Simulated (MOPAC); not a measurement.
# A workflow on CH7BFGeNO2 (SMILES [OH][GeH2][NH]B(O)CF)

We compute a structure relaxation (singlet CH7BFGeNO2, AM1), then vibrational wavenumbers (singlet CH7BFGeNO2, AM1), then energy and one-electron properties (singlet CH7BFGeNO2, AM1), then the energy (doublet [CH7BFGeNO2]+, AM1), then a structure relaxation (doublet [CH7BFGeNO2]+, AM1) of CH7BFGeNO2. 

The results are computed with MOPAC 23.2.5.

6 further runs of the same task are left out: 3 that didn't finish, 3 set aside as unsound or not needed.

### Step 1. The system as given

CH7BFGeNO2 has 14 atoms, charge 0, and is taken as a singlet. As SMILES, `[OH][GeH2][NH]B(O)CF`. All atoms were displaced at random from a relaxed shape. The run starts from this shape.

Bond lengths: O1–Ge2 1.744 Å, Ge2–N3 1.854 Å, N3–B4 1.537 Å, B4–O5 1.411 Å, B4–C6 1.605 Å, C6–F7 1.480 Å, O1–H8 0.906 Å, Ge2–H9 1.588 Å, Ge2–H10 1.569 Å, N3–H11 1.111 Å, O5–H12 1.019 Å, C6–H13 1.106 Å, C6–H14 1.195 Å. Some angles: O1–Ge2–N3 110.7°, Ge2–N3–B4 114.7°, N3–B4–O5 122.1°, N3–B4–C6 118.6°, O5–B4–C6 119.3°, B4–C6–F7 106.8°, O1–Ge2–H9 106.4°, O1–Ge2–H10 115.1°, N3–Ge2–H9 103.4°, N3–Ge2–H10 112.4°.

### Step 2. A geometry optimisation at AM1 (COSMO dmso) (run 1)

File mol.mop:

```
AM1 EPS=46.8 CYCLES=300 EF GNORM=0.01 PRECISE AUX(PRECISION=9) THREADS=1
CH7BFGeNO2 optimise
[OH][GeH2][NH]B(O)CF
O     0.000000  0    0.000000  0    0.000000  0   0   0   0
Ge    1.743654  1    0.000000  0    0.000000  0   1   0   0
N     1.854465  1  110.726780  1    0.000000  0   2   1   0
B     1.536935  1  114.682850  1  -54.394290  1   3   2   1
O     1.411357  1  122.087780  1  -72.264130  1   4   3   2
C     1.604766  1  119.343960  1 -178.422570  1   4   5   3
F     1.480342  1  106.834220  1 -116.494100  1   6   4   5
H     0.905711  1   98.404060  1  -56.354940  1   1   2   3
H     1.588422  1  106.361770  1 -168.033390  1   2   1   8
H     1.569336  1  107.920790  1  124.068310  1   2   9   1
H     1.111303  1  109.500550  1  178.074210  1   3   4   5
H     1.018639  1  100.046270  1   83.876370  1   5   4   3
H     1.105965  1  117.938060  1  120.451350  1   6   7   4
H     1.194559  1  100.653770  1  115.487000  1   6  13   4
```

Launch:

```sh
$ mopac mol.mop
```

mol.out:

```text
MOPAC v23.2.5
AM1 CALCULATION RESULTS
[...]
 *  GNORM      - EXIT WHEN GRADIENT NORM DROPS BELOW 0.010
[...]
           Empirical Formula: C H7 N O2 Ge B F  =    14 atoms
      MOLECULAR POINT GROUP   :   C1
[...]
 CYCLE:     1 TIME:   0.016 TIME LEFT:  2.00D  GRAD.:   247.505 HEAT: -172.2900
[...]
 CYCLE:    48 TIME:   0.012 TIME LEFT:  2.00D  GRAD.:     0.062 HEAT: -237.7754
[...]
     SCF FIELD WAS ACHIEVED
[...]
          FINAL HEAT OF FORMATION =       -237.77537 KCAL/MOL =    -994.85213 KJ/MOL
          VAN DER WAALS AREA      =        152.31 SQUARE ANGSTROMS
          DIELECTRIC ENERGY       =         -0.44491 EV
          COSMO AREA              =        152.31 SQUARE ANGSTROMS
          COSMO VOLUME            =        145.60 CUBIC ANGSTROMS
          GRADIENT NORM           =          0.06248          =       0.01670 PER ATOM
          IONIZATION POTENTIAL    =         10.492704 EV
          HOMO LUMO ENERGIES (EV) =        -10.493  0.916
          NO. OF FILLED LEVELS    =         21
          MOLECULAR WEIGHT        =        167.4702         POINT GROUP:  C1
[...]
 DIPOLE           X         Y         Z       TOTAL
 POINT-CHG.     1.725    -3.338     1.006     3.890
 HYBRID         0.053     0.525     0.840     0.992
 SUM            1.777    -2.813     1.846     3.806
[...]
 * JOB ENDED NORMALLY *
[...]
```

Wall time 0.75 s (1 thread of Arm Neoverse N1, shared host).

Step by step:

```
step  energy from the first frame kept (eV)
   0                                 0.0000
   2                                -1.9067
   4                                -2.3630
   6                                -2.4705
   8                                -2.5615
  10                                -2.6579
  12                                -2.7420
  14                                -2.7760
  16                                -2.8040
  18                                -2.8158
  20                                -2.8282
  22                                -2.8292
  24                                -2.8305
  26                                -2.8341
  28                                -2.8353
  30                                -2.8362
  32                                -2.8374
  34                                -2.8385
  36                                -2.8399
  38                                -2.8395
  40                                -2.8396
  42                                -2.8397
  44                                -2.8396
  46                                -2.8397
  47                                -2.8397
```

After the run. Bond lengths: O1–Ge2 1.869 Å, Ge2–N3 1.845 Å, N3–B4 1.361 Å, B4–O5 1.384 Å, B4–C6 1.577 Å, C6–F7 1.379 Å, O1–H8 0.951 Å, Ge2–H9 1.539 Å, Ge2–H10 1.537 Å, N3–H11 0.984 Å, O5–H12 0.964 Å, C6–H13 1.118 Å, C6–H14 1.118 Å. Some angles: O1–Ge2–N3 101.4°, Ge2–N3–B4 129.1°, N3–B4–O5 125.9°, N3–B4–C6 124.2°, O5–B4–C6 109.9°, B4–C6–F7 113.7°, O1–Ge2–H9 101.2°, O1–Ge2–H10 108.3°, N3–Ge2–H9 111.8°, N3–Ge2–H10 109.9°.

### Step 3. The harmonic vibrations at AM1 (COSMO dmso) (run 2)

File input.mop:

```
AM1 EPS=46.8 FORCE THERMO(300,900,200) SINGLET AUX(PRECISION=9) THREADS=1


O      0.000000 1     0.000000 1     0.000000 1
Ge     1.868790 1     0.000000 1     0.000000 1
N      2.234323 1     1.808195 1     0.000000 1
B      1.534051 1     2.825918 1    -0.571711 1
O      0.325028 1     2.706474 1    -1.234648 1
C      1.994421 1     4.333968 1    -0.560236 1
F      3.210981 1     4.537438 1     0.056116 1
H     -0.283666 1     0.304571 1     0.854757 1
H      2.168839 1    -0.644652 1    -1.364464 1
H      2.350998 1    -0.631977 1     1.315312 1
H      3.058422 1     2.104798 1     0.447470 1
H      0.035181 1     1.786996 1    -1.220321 1
H      1.200235 1     4.909028 1    -0.022572 1
H      2.055578 1     4.659640 1    -1.628291 1
```

Launch:

```sh
$ mopac input.mop
```

input.out:

```text
MOPAC v23.2.5
AM1 CALCULATION RESULTS
[...]
           Empirical Formula: C H7 N O2 Ge B F  =    14 atoms
      MOLECULAR POINT GROUP   :   C1
[...]
 DIPOLE           X         Y         Z       TOTAL
 POINT-CHG.     1.725    -3.338     1.006     3.890
 HYBRID         0.053     0.525     0.840     0.992
 SUM            1.777    -2.813     1.846     3.806
          GRADIENT NORM =   0.61106
[...]
          ZERO POINT ENERGY      59.830 KCAL/MOL
[...]
 FREQUENCY            16.54         O  1 -- Ge 2         +29.6% (999.0%)      0.1%
[...]
 FREQUENCY            56.62         B  4 -- C  6         +23.5% (922.2%)      0.0%
[...]
 FREQUENCY          3089.93         C  6 -- H 13         +50.9% ( 70.4%)     97.1%
[...]
 FREQUENCY          3450.88         O  5 -- H 12         +99.6% ( 99.9%)    100.0%
[...]
 FREQUENCY          3551.10         N  3 -- H 11         +98.7% ( 99.9%)    100.0%
[...]
 FREQUENCY          3582.04         O  1 -- H  8         +99.6% (100.0%)     99.9%
[...]
           FORCE CONSTANT IN CARTESIAN COORDINATES (Millidynes/A)
    ATOM   CHEMICAL       X               Y               Z
   NUMBER   SYMBOL  FORCE CONSTANT  FORCE CONSTANT  FORCE CONSTANT
      1       O        5.192762        1.012533        6.149606
      2      Ge        5.666334        4.984755        4.194036
      3       N        8.089247        9.049012        3.511620
      4       B        7.730819       10.707200        4.314140
      5       O        5.582123        7.642334        1.895870
      6       C       10.707595        9.020609        8.499076
      7       F        7.783039        1.053605        2.542083
      8       H        1.327355        0.766013        5.766351
      9       H        0.252602        0.547068        1.683110
     10       H        0.393527        0.541255        1.597800
[...]
 * JOB ENDED NORMALLY *
[...]
```

Wall time 0.94 s (1 thread of Arm Neoverse N1, shared host).

### Step 4. The charge distribution at AM1 (COSMO dmso) (run 3)

File ch7bfgeno2.mop:

```
AM1 DISP EPS=46.8 BONDS PI 1SCF AUX(PRECISION=9) THREADS=1
CH7BFGeNO2, AM1
[OH][GeH2][NH]B(O)CF
O      0.000000 1     0.000000 1     0.000000 1
Ge     1.868790 1     0.000000 1     0.000000 1
N      2.234323 1     1.808195 1     0.000000 1
B      1.534051 1     2.825918 1    -0.571711 1
O      0.325028 1     2.706474 1    -1.234648 1
C      1.994421 1     4.333968 1    -0.560236 1
F      3.210981 1     4.537438 1     0.056116 1
H     -0.283666 1     0.304571 1     0.854757 1
H      2.168839 1    -0.644652 1    -1.364464 1
H      2.350998 1    -0.631977 1     1.315312 1
H      3.058422 1     2.104798 1     0.447470 1
H      0.035181 1     1.786996 1    -1.220321 1
H      1.200235 1     4.909028 1    -0.022572 1
H      2.055578 1     4.659640 1    -1.628291 1
```

Launch:

```sh
$ mopac ch7bfgeno2.mop
```

ch7bfgeno2.out:

```text
MOPAC v23.2.5
AM1 CALCULATION RESULTS
[...]
           Empirical Formula: C H7 N O2 Ge B F  =    14 atoms
      MOLECULAR POINT GROUP   :   C1
[...]
     SCF FIELD WAS ACHIEVED
[...]
                              SUM =       -237.77537 KCAL/MOL = FINAL HEAT OF FORMATION
          VAN DER WAALS AREA      =        152.31 SQUARE ANGSTROMS
          TOTAL ENERGY            =      -1714.10113 EV
          ELECTRONIC ENERGY       =      -1794.80272 EV
          CORE-CORE REPULSION     =         80.70159 EV
          DIELECTRIC ENERGY       =         -0.44491 EV
          COSMO AREA              =        152.31 SQUARE ANGSTROMS
          COSMO VOLUME            =        145.60 CUBIC ANGSTROMS
          IONIZATION POTENTIAL    =         10.492679 EV
          HOMO LUMO ENERGIES (EV) =        -10.493  0.916
          NO. OF FILLED LEVELS    =         21
[...]
 DIPOLE           X         Y         Z       TOTAL
 POINT-CHG.     1.725    -3.338     1.006     3.890
 HYBRID         0.053     0.525     0.840     0.992
 SUM            1.777    -2.814     1.846     3.806
[...]
 * JOB ENDED NORMALLY *
[...]
```

It took 0.04 s on 1 thread of Arm Neoverse N1, shared host.

Atomic charges (e):

```
atom  program's own
  O1         -0.649
 Ge2         +1.227
  N3         -0.624
  B4         +0.152
  O5         -0.360
  C6         -0.060
  F7         -0.201
  H8         +0.224
  H9         -0.178
 H10         -0.186
 H11         +0.215
 H12         +0.237
 H13         +0.102
 H14         +0.101
```

### Step 5. The doublet cation: the energy at AM1 (COSMO dmso) (run 4)

File mol.mop:

```
DISP DOUBLET 1SCF UHF EPS=46.8 CHARGE=1 AM1 AUX(PRECISION=6) T=10M THREADS=1
CH7BFGeNO2

O      0.000000 1     0.000000 1     0.000000 1
Ge     1.868790 1     0.000000 1     0.000000 1
N      2.234323 1     1.808195 1     0.000000 1
B      1.534051 1     2.825918 1    -0.571711 1
O      0.325028 1     2.706474 1    -1.234648 1
C      1.994421 1     4.333968 1    -0.560236 1
F      3.210981 1     4.537438 1     0.056116 1
H     -0.283666 1     0.304571 1     0.854757 1
H      2.168839 1    -0.644652 1    -1.364464 1
H      2.350998 1    -0.631977 1     1.315312 1
H      3.058422 1     2.104798 1     0.447470 1
H      0.035181 1     1.786996 1    -1.220321 1
H      1.200235 1     4.909028 1    -0.022572 1
H      2.055578 1     4.659640 1    -1.628291 1
```

Launch:

```sh
$ mopac mol.mop
```

mol.out:

```text
MOPAC v23.2.5
AM1 CALCULATION RESULTS
[...]
           Empirical Formula: C H7 N O2 Ge B F  =    14 atoms
      MOLECULAR POINT GROUP   :   C1
[...]
     SCF FIELD WAS ACHIEVED
[...]
                              SUM =        -70.17635 KCAL/MOL = FINAL HEAT OF FORMATION
          VAN DER WAALS AREA      =        152.31 SQUARE ANGSTROMS
          TOTAL ENERGY            =      -1706.83335 EV
          ELECTRONIC ENERGY       =      -1787.53494 EV
          CORE-CORE REPULSION     =         80.70159 EV
          DIELECTRIC ENERGY       =         -3.08980 EV
          COSMO AREA              =        152.31 SQUARE ANGSTROMS
          COSMO VOLUME            =        145.60 CUBIC ANGSTROMS
          IONIZATION POTENTIAL    =         11.967114 EV
          ALPHA SOMO LUMO (EV)    =        -12.004 -1.094
          BETA  SOMO LUMO (EV)    =        -11.967 -3.982
[...]
 DIPOLE           X         Y         Z       TOTAL
 POINT-CHG.     2.665    -1.932     0.849     3.399
 HYBRID        -0.004     0.596     0.894     1.075
 SUM            2.661    -1.336     1.743     3.450
[...]
                    (S**2)  =    0.762715
[...]
 * JOB ENDED NORMALLY *
[...]
```

Run time: 0.06 s. Hardware: 1 thread of Arm Neoverse N1, shared host.

### Step 6. The doublet cation: a structure relaxation at AM1 (COSMO dmso) (run 5)

File job.mop:

```
AM1 CHARGE=1 UHF EPS=46.8 CYCLES=200 GNORM=0.01 AUX(PRECISION=6) THREADS=1
CH7BFGeNO2

O 0.000000 1 0.000000 1 0.000000 1
Ge 1.868790 1 0.000000 1 0.000000 1
N 2.234323 1 1.808195 1 0.000000 1
B 1.534051 1 2.825918 1 -0.571711 1
O 0.325028 1 2.706474 1 -1.234648 1
C 1.994421 1 4.333968 1 -0.560236 1
F 3.210981 1 4.537438 1 0.056116 1
H -0.283666 1 0.304571 1 0.854757 1
H 2.168839 1 -0.644652 1 -1.364464 1
H 2.350998 1 -0.631977 1 1.315312 1
H 3.058422 1 2.104798 1 0.447470 1
H 0.035181 1 1.786996 1 -1.220321 1
H 1.200235 1 4.909028 1 -0.022572 1
H 2.055578 1 4.659640 1 -1.628291 1
```

Launch:

```sh
$ mopac job.mop
```

job.out:

```text
MOPAC v23.2.5
AM1 CALCULATION RESULTS
[...]
 *  GNORM      - EXIT WHEN GRADIENT NORM DROPS BELOW 0.010
[...]
           Empirical Formula: C H7 N O2 Ge B F  =    14 atoms
      MOLECULAR POINT GROUP   :   C1
[...]
 CYCLE:     1 TIME:   0.027 TIME LEFT:  2.00D  GRAD.:   180.222 HEAT: -70.17633
[...]
 CYCLE:    14 TIME:   0.031 TIME LEFT:  2.00D  GRAD.:     4.201 HEAT: -81.07184
[...]
     SCF FIELD WAS ACHIEVED
[...]
          FINAL HEAT OF FORMATION =        -81.07185 KCAL/MOL =    -339.20462 KJ/MOL
          VAN DER WAALS AREA      =        153.66 SQUARE ANGSTROMS
          DIELECTRIC ENERGY       =         -2.92859 EV
          COSMO AREA              =        153.66 SQUARE ANGSTROMS
          COSMO VOLUME            =        147.07 CUBIC ANGSTROMS
          GRADIENT NORM           =          4.20077          =       1.12270 PER ATOM
          IONIZATION POTENTIAL    =         11.925176 EV
          ALPHA SOMO LUMO (EV)    =        -12.010 -1.044
          BETA  SOMO LUMO (EV)    =        -11.925 -2.865
          NO. OF ALPHA ELECTRONS  =         21
          NO. OF BETA  ELECTRONS  =         20
          MOLECULAR WEIGHT        =        167.4702         POINT GROUP:  C1
[...]
 DIPOLE           X         Y         Z       TOTAL
 POINT-CHG.     2.118    -2.117     0.748     3.087
 HYBRID         0.057     0.321     0.932     0.988
 SUM            2.176    -1.796     1.680     3.284
[...]
                    (S**2)  =    0.760795
[...]
 * JOB ENDED NORMALLY *
[...]
```

Run time: 0.35 s. Hardware: 1 thread of Arm Neoverse N1, shared host.

The path in brief:

```
step  energy from the first frame kept (eV)  largest force (eV/Å)
   0                                 0.0000                6.3365
   1                                -0.3026                1.8016
   2                                -0.4151                0.9997
   3                                -0.4258                0.9121
   4                                -0.4343                0.6648
   5                                -0.4345                0.8921
   6                                -0.4442                0.9400
   7                                -0.4502                0.8428
   8                                -0.4610                0.4076
   9                                -0.4645                0.1520
  10                                -0.4660                0.2043
  11                                -0.4691                0.1425
  12                                -0.4707                0.1379
  13                                -0.4725                0.0850
```

After the run. Bond lengths: O1–Ge2 1.853 Å, Ge2–N3 1.920 Å, N3–B4 1.488 Å, B4–O5 1.330 Å, B4–C6 1.567 Å, C6–F7 1.376 Å, O1–H8 0.953 Å, Ge2–H9 1.542 Å, Ge2–H10 1.544 Å, N3–H11 0.996 Å, O5–H12 0.971 Å, C6–H13 1.122 Å, C6–H14 1.121 Å. Some angles: O1–Ge2–N3 95.8°, Ge2–N3–B4 128.5°, N3–B4–O5 123.3°, N3–B4–C6 121.2°, O5–B4–C6 115.4°, B4–C6–F7 113.9°, O1–Ge2–H9 102.8°, O1–Ge2–H10 111.4°, N3–Ge2–H9 107.0°, N3–Ge2–H10 107.5°.

### Step 7. What came out

| quantity | value |
| --- | --- |
| run 1, AM1: dipole moment | 3.81 D |
| run 1, AM1: HOMO energy | -10.49 eV |
| run 1, AM1: LUMO energy | 0.92 eV |
| run 1, AM1: HOMO–LUMO gap | 11.41 eV |
| run 1, AM1: heat of formation | -237.8 kcal/mol |
| run 2, AM1: lowest harmonic wavenumber | 17 cm⁻¹ |
| run 2, AM1: highest harmonic wavenumber | 3582 cm⁻¹ |
| run 2, AM1: zero-point energy | 250.3 kJ/mol |
| run 3, AM1: total energy | -62.99205 Eh |
| doublet cation, run 4: total energy | -62.72497 Eh |
| doublet cation, run 4: HOMO energy (over α and β) | -11.97 eV |
| doublet cation, run 4: LUMO energy (over α and β) | -3.98 eV |
| doublet cation, run 4: heat of formation | -70.2 kcal/mol |
| doublet cation, run 4: ⟨S²⟩ | 0.763 |
| doublet cation, run 5: HOMO energy (over α and β) | -11.93 eV |
| doublet cation, run 5: LUMO energy (over α and β) | -2.87 eV |
| doublet cation, run 5: heat of formation | -81.1 kcal/mol |
| doublet cation, run 5: ⟨S²⟩ | 0.761 |
| vertical ionisation energy (to the doublet cation) | 7.268 eV |

In words: Removing an electron at fixed nuclei costs 7.27 eV (701 kJ/mol). The continuum is in equilibrium with both charges, so this lies below a true vertical value in solution, where the slow polarisation stays frozen. The optimisation (run 1, AM1) took 47 steps and changed the energy by -2.840 eV. All 36 modes (run 2, AM1) are real, though the softest (17 cm⁻¹) is within numerical noise. The optimisation (doublet cation, run 5) stopped short of its gradient threshold. The optimisation (doublet cation, run 5) took 13 steps and changed the energy by -0.472 eV.
